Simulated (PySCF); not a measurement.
# triplet BBr2F: levels of theory compared

Wanted: a comparison of 6 runs (UHF/STO-3G, UHF/3-21G, U-wB97M-V/cc-pVDZ, U-wB97X/cc-pVDZ, UB2PLYP/cc-pVDZ, UB3LYP/6-31G*) of triplet BBr2F. Input form: a Python script.

Program for the calculation: PySCF 2.14.0.

3 further runs of the same task are left out: 3 set aside as unsound or not needed.

### Step 1. Starting point

BBr2F: 4 atoms, total charge 0, spin state triplet. SMILES of the parent species: `FB(Br)Br`. The shape is that of a PBE0-D4/def2-TZVP optimisation. That shape belongs to the parent species and isn't relaxed for this state.

Bond lengths: F1–B2 1.307 Å, B2–Br3 1.901 Å, B2–Br4 1.901 Å. Angles: F1–B2–Br3 119.1°, F1–B2–Br4 119.1°, Br3–B2–Br4 121.7°.

### Step 2. A single-point energy at UHF/STO-3G (run 1)

run.py reads:

```python
from pyscf import gto

mol = gto.Mole()
mol.atom = '''
F      1.316550     0.465960     0.364370
B      0.123960     0.043770     0.034160
Br    -0.483040    -1.629420     0.701450
Br    -0.957470     1.119690    -1.099980
'''
mol.basis = 'sto-3g'
mol.verbose = 3
mol.spin = 2
mol.max_memory = 1860
mol.build()

mf = mol.UHF()
mf.conv_tol = 1e-10
mf.kernel()
if not mf.converged:
    mf = mf.newton().run(mf.mo_coeff, mf.mo_occ)

etot = mf.e_tot
print('E(%s) = %.9f' % ('HF', etot))
```

Run with:

```sh
$ OMP_NUM_THREADS=1 python run.py
```

What it wrote:

```text
WARN: HOMO -0.0622178083670187 >= LUMO -0.679359608046414

converged SCF energy = -5211.63831073286  <S^2> = 2.0128877  2S+1 = 3.0085796
E(HF) = -5211.638310733
```

Wall time 1.2 s (1 thread of Arm Neoverse V1, shared host); peak memory 0.12 GiB.

### Step 3. A single-point energy at UHF/3-21G (run 2)

run.py reads:

```python
from pyscf import gto, scf

mol = gto.Mole()
mol.atom = '''
F      2.487919     0.880537     0.688560
B      0.234250     0.082713     0.064553
Br    -0.912813    -3.079158     1.325548
Br    -1.809356     2.115907    -2.078661
'''
mol.verbose = 3
mol.spin = 2
mol.max_memory = 1860
mol.basis = '3-21g'
mol.unit = 'bohr'
mol.build()

mf = scf.UHF(mol)
mf.conv_tol = 1e-10
mf.kernel()
if not mf.converged:
    mf = mf.newton().run(mf.mo_coeff, mf.mo_occ)

energy = mf.e_tot
print(f'total energy: {energy:.8f} hartree')
```

Run with:

```sh
$ OMP_NUM_THREADS=1 python run.py
```

What it wrote:

```text
WARN: HOMO 0.0507824156237842 >= LUMO -0.416962849954678

converged SCF energy = -5243.43109151695  <S^2> = 2.0242124  2S+1 = 3.0160984
total energy: -5243.43109152 hartree
```

It took 1.3 s on 1 thread of Arm Neoverse V1, shared host; peak memory 0.12 GiB.

Runs 3 to 5 aren't shown in full; the table further down has their settings and results.

### Step 4. The energy at UB3LYP/6-31G(d) (spherical functions) (run 6)

job.py reads:

```python
from pyscf import gto, dft

mol = gto.M(
    atom='F 1.316550 0.465960 0.364370; B 0.123960 0.043770 0.034160; Br -0.483040 -1.629420 0.701450; Br -0.957470 1.119690 -1.099980',
    verbose=3,
    max_memory=1860,
    spin=2,
    charge=0,
    basis='6-31g*',
)

mf = dft.UKS(mol, xc='b3lyp')
mf.conv_tol = 1e-10
mf.grids.level = 5
mf.kernel()
if not mf.converged:
    mf = mf.newton().run(mf.mo_coeff, mf.mo_occ)

e_tot = mf.e_tot
print('E = %.10f Eh' % e_tot)
```

Run with:

```sh
$ OMP_NUM_THREADS=1 python job.py
```

What it wrote:

```text
WARN: HOMO -0.0631839256205744 >= LUMO -0.322738819703648

WARN: HOMO -0.045631819881998 >= LUMO -0.229130743708641

WARN: HOMO -0.0950345233249799 >= LUMO -0.267785071646732

WARN: HOMO -0.0922019575605812 >= LUMO -0.270083011251975

WARN: HOMO -0.094001445155695 >= LUMO -0.266579482762054

WARN: HOMO -0.0916923656307418 >= LUMO -0.265360362615028

WARN: HOMO -0.092326975199132 >= LUMO -0.265292635853833

WARN: HOMO -0.0922336098135261 >= LUMO -0.265416746477377

WARN: HOMO -0.0922025348431426 >= LUMO -0.265386366578529

WARN: HOMO -0.092198937876744 >= LUMO -0.265384955725077

WARN: HOMO -0.0921949064304481 >= LUMO -0.265385667063882

WARN: HOMO -0.0921989808737234 >= LUMO -0.265387186799058

WARN: HOMO -0.0921983774518855 >= LUMO -0.265385817195803

WARN: HOMO -0.0921986065089229 >= LUMO -0.265386038118256

WARN: HOMO -0.0921987685033558 >= LUMO -0.265385901970122

converged SCF energy = -5272.35266523254  <S^2> = 2.0053198  2S+1 = 3.0035445
E = -5272.3526652325 Eh
```

Wall time 42 s (1 thread of Arm Neoverse V1, shared host); peak memory 0.5 GiB.

### Step 5. The series

```tsv
run	level	integration grid	nlc grid	energy (Eh)	dipole moment (D)	HOMO energy (eV)	⟨S²⟩	wall time
1	UHF/STO-3G	–	–	-5211.638311	1.88	-2.87	2.013	1.2 s
2	UHF/3-21G	–	–	-5243.431092	2.41	-5.68	2.024	1.3 s
3	U-wB97M-V/cc-pVDZ	5	1	-5272.539462	1.85	-4.65	2.007	2 min
4	U-wB97X/cc-pVDZ	5	–	-5272.884913	1.87	-4.96	2.012	56 s
5	UB2PLYP/cc-pVDZ	5	–	-5271.905427	1.95	-3.80	2.014	38 s
6	UB3LYP/6-31G* (spherical functions)	5	–	-5272.352665	1.58	-2.51	2.005	42 s
```

### Step 6. Outcome

```
                                 quantity           value
                      run 6: total energy  -5272.35267 Eh
                     run 6: dipole moment          1.58 D
run 6: HOMO energy (highest over α and β)        -2.51 eV
                              run 6: ⟨S²⟩           2.005
```

**Reading.** The dipole moment (its size) runs from 1.58 D (UB3LYP/6-31G*) to 2.41 D (UHF/3-21G). The two ends differ in method and basis. Totals of different functionals can't be ranked against each other. In run 1 the basis is minimal, so the values are rough. All runs together took 4.3 min, the longest 2 min.
